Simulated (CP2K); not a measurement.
**[C9H8BiF3NO2]+ at PM6**

What is the energy difference between two shapes of [C9H8BiF3NO2]+ at PM6? 

The results are computed with CP2K 2026.2.

2 further runs of the same task are left out: 1 that didn't finish, 1 set aside as unsound or not needed.

## Step 1: Starting point

The species is [C9H8BiF3NO2]+ (24 atoms), meant as a singlet with charge +1. Geometry: a GFN2-xTB relaxation, a rough one for these elements and not checked as a minimum.

Some bond lengths: N2–C3 1.342 Å, C3–C4 1.402 Å, Bi1–C5 2.332 Å, C4–C5 1.454 Å, N2–C6 1.325 Å, C5–C6 1.452 Å, Bi1–O11 2.268 Å, O11–C12 1.265 Å, C12–C13 1.485 Å, C12–C14 1.417 Å, C14–C15 1.367 Å, C15–C16 1.546 Å, C16–F17 1.331 Å, C16–F18 1.330 Å, C16–F19 1.331 Å, Bi1–O20 2.202 Å. Some angles: N2–C3–C4 112.1°, C3–N2–C6 108.1°, C3–C4–C5 105.2°, Bi1–C5–C4 79.0°, Bi1–C5–C6 83.2°, C4–C5–C6 103.4°, C5–Bi1–O11 97.5°, C5–Bi1–O20 93.9°, O11–Bi1–O20 81.3°, N2–C6–C5 111.3°.

## Step 2: The energy at PM6

job.inp reads:

```
&global
    project job
    run_type ENERGY
    print_level MEDIUM
&end global

&force_eval
    method QS
    &dft
        charge 1
        multiplicity 1
        &qs
            method PM6
            eps_default 1.0E-10
            &se
                &coulomb
                    cutoff [angstrom] 50
                    rc_range [angstrom] 0
                &end coulomb
                &exchange
                    cutoff [angstrom] 50
                    rc_range [angstrom] 0
                &end exchange
            &end se
        &end qs
        &poisson
            periodic NONE
            poisson_solver ANALYTIC
        &end poisson
        &scf
            scf_guess ATOMIC
            eps_scf 1.0E-07
            max_scf 80
            added_mos 8
            &diagonalization
                algorithm STANDARD
            &end diagonalization
            &mixing
                method DIRECT_P_MIXING
                alpha 0.4
            &end mixing
        &end scf
        &print
            &moments
                periodic F
                reference COM
                max_moment 1
            &end moments
            &mo ON
                energies T
                occupation_numbers T
                ndigits 6
                &each
                    qs_scf 0
                &end each
                add_last NUMERIC
            &end mo
            &hirshfeld OFF
            &end hirshfeld
        &end print
    &end dft
    &subsys
        &cell
            abc [angstrom] 24.2 22.5 19
            periodic NONE
        &end cell
        &coord
            Bi    12.931125    11.795470    11.002185
            N     15.627015    12.394850    10.255025
            C     15.522025    11.057440    10.274875
            C     14.485555    10.597460     9.450875
            C     13.894335    11.796480     8.877855
            C     14.701305    12.867530     9.433715
            H     16.212435    10.469670    10.850805
            H     14.259895     9.584910     9.178765
            H     13.282185    11.845310     7.997815
            H     14.649305    13.911850     9.188325
            O     11.041205    12.931040    10.471395
            C      9.953035    12.510060     9.982425
            C      8.912845    13.520970     9.664215
            C      9.648335    11.151350     9.718525
            C     10.459845    10.094240    10.023705
            C      9.966505     8.662290     9.713265
            F      9.677605     8.017080    10.840545
            F      8.879115     8.658080     8.947225
            F     10.918855     7.983170     9.077135
            O     11.621195    10.078370    10.572075
            H      9.246325    14.516830     9.942685
            H      8.690255    13.493420     8.597665
            H      7.987565    13.280280    10.186765
            H      8.691135    10.941860     9.268175
        &end coord
    &end subsys
&end force_eval
```

The run is started by

```console
$ OMP_NUM_THREADS=1 cp2k.psmp -i job.inp -o job.out
```

Output, cut to the lines that bear on the results:

```text
CP2K| version string:                                       CP2K version 2026.2
[...]
 GLOBAL| Method name                                                        CP2K
[...]
 GLOBAL| Run type                                                         ENERGY
[...]
                             - Atoms:                                         24
[...]
                             - Spherical basis functions:                     72
[...]
 Number of electrons:                                                         86
[...]
     1 P_Mix/Diag. 0.40E+00    0.0     0.85734409      -108.7268810758 -1.09E+02
[...]
    25 DIIS/Diag.  0.35E-07    0.0     0.00000008      -128.7568062124  1.71E-13
  *** SCF run converged in    25 steps ***
  Core-core repulsion energy [eV]:                          14283.49033938823231
  Core Hamiltonian energy [eV]:                             -5752.28731251820500
  Two-electron integral energy [eV]:                       -24069.70780972041757
  Electronic energy [eV]:                                  -17787.14121737841560
  Total energy [eV]:                                        -3503.65087799018193
  Atomic reference energy [eV]:                              3506.04964811077480
  Heat of formation [kcal/mol]:                                55.31695748641921
[...]
 SE_DIPOLE| Moment [Debye]         -0.21950808      -4.00144678       1.32217593
 SE_DIPOLE| Derivative [a.u.]       0.00000000       0.00000000       0.00000000
 ENERGY| Total FORCE_EVAL ( QS ) energy [hartree]           -128.756806212412243
[...]
```

Wall time 0.9 s (1 thread of Intel Xeon Platinum 8488C (Sapphire Rapids), shared host); peak memory 0.19 GiB.

## Step 3: The distorted shape at the same level

calc.inp reads:

```
&global
  project calc
  run_type ENERGY
  print_level MEDIUM
&end

&force_eval
  method QUICKSTEP
  &dft
    charge 1
    ! Quickstep
    &qs
      method PM6
      eps_default 1.0E-10
      &se
        &coulomb
          cutoff [angstrom] 50
          rc_range [angstrom] 0
        &end
        &exchange
          cutoff [angstrom] 50
          rc_range [angstrom] 0
        &end
      &end
    &end
    &poisson
      periodic NONE
      poisson_solver ANALYTIC
    &end
    ! SCF settings
    &scf
      scf_guess ATOMIC
      eps_scf 1.0E-07
      max_scf 80
      added_mos 8
      &diagonalization
        algorithm STANDARD
      &end
      &mixing
        method DIRECT_P_MIXING
        alpha 0.4
      &end
    &end
    ! extra output
    &print
      &moments
        periodic F
        reference COM
        max_moment 1
      &end
      &mo ON
        energies T
        occupation_numbers T
        ndigits 6
        &each
          qs_scf 0
        &end
        add_last NUMERIC
      &end
      &hirshfeld OFF
      &end
    &end
  &end
  ! atoms, cell and kinds
  &subsys
    &cell
      abc 24.2 22.5 19.1
      periodic NONE
    &end
    &coord
      Bi    12.901930    11.779049    11.077603
      N     15.596948    12.383316    10.286830
      C     15.514976    11.068866    10.331417
      C     14.478156    10.592855     9.503549
      C     13.896258    11.785191     8.930532
      C     14.682470    12.861681     9.480908
      H     16.205000    10.433759    10.887639
      H     14.285958     9.606869     9.235859
      H     13.288904    11.843665     8.022397
      H     14.627310    13.919263     9.214515
      O     10.999703    12.926496    10.556868
      C      9.953992    12.499280    10.058348
      C      8.930312    13.519447     9.737904
      C      9.642144    11.147049     9.812337
      C     10.489756    10.074814    10.056691
      C      9.989788     8.639301     9.728803
      F      9.664099     7.997925    10.881297
      F      8.919416     8.653491     9.021629
      F     10.890568     7.980772     9.119340
      O     11.629930    10.062416    10.625869
      H      9.265408    14.519228     9.977972
      H      8.689844    13.484869     8.645841
      H      7.995000    13.258325    10.248811
      H      8.724424    10.950847     9.333047
    &end
  &end
&end
```

The run is started by

```console
$ OMP_NUM_THREADS=1 cp2k.psmp -i calc.inp > calc.out 2>&1
```

Output, cut to the lines that bear on the results:

```text
CP2K| version string:                                       CP2K version 2026.2
[...]
 GLOBAL| Method name                                                        CP2K
[...]
 GLOBAL| Run type                                                         ENERGY
[...]
                             - Atoms:                                         24
[...]
                             - Spherical basis functions:                     72
[...]
 Number of electrons:                                                         86
[...]
     1 P_Mix/Diag. 0.40E+00    0.0     0.86339931      -108.5972610932 -1.09E+02
[...]
    25 DIIS/Diag.  0.71E-07    0.0     0.00000009      -128.7431975999  0.00E+00
  *** SCF run converged in    25 steps ***
  Core-core repulsion energy [eV]:                          14324.34795944765756
  Core Hamiltonian energy [eV]:                             -5754.42558601296423
  Two-electron integral energy [eV]:                       -24146.40588449062125
  Electronic energy [eV]:                                  -17827.62852825827576
  Total energy [eV]:                                        -3503.28056881061775
  Atomic reference energy [eV]:                              3506.04964811077480
  Heat of formation [kcal/mol]:                                63.85649071093149
[...]
 SE_DIPOLE| Moment [Debye]         -0.49866581      -3.90617713       1.72238588
 SE_DIPOLE| Derivative [a.u.]       0.00000000       0.00000000       0.00000000
 ENERGY| Total FORCE_EVAL ( QS ) energy [hartree]           -128.743197599872872
[...]
```

Run time: 0.9 s. Hardware: 1 thread of Intel Xeon Platinum 8488C (Sapphire Rapids), shared host; peak memory 0.19 GiB.

## Step 4: Outcome

At PM6:

| quantity | value |
| --- | --- |
| first shape: total energy | -128.75681 Eh |
| first shape: HOMO energy | -14.20 eV |
| first shape: LUMO energy | -6.36 eV |
| first shape: HOMO–LUMO gap | 7.85 eV |
| first shape: heat of formation | 55.3 kcal/mol |
| distorted shape: total energy | -128.74320 Eh |
| distorted shape: HOMO energy | -14.13 eV |
| distorted shape: LUMO energy | -6.39 eV |
| distorted shape: HOMO–LUMO gap | 7.74 eV |
| distorted shape: heat of formation | 63.9 kcal/mol |
| energy change with the atoms displaced | 0.370 eV |

What this shows: With the atoms displaced the energy rises by 0.37 eV (8.5 kcal/mol). The first shape isn't relaxed at this level, so the change isn't measured from a minimum.
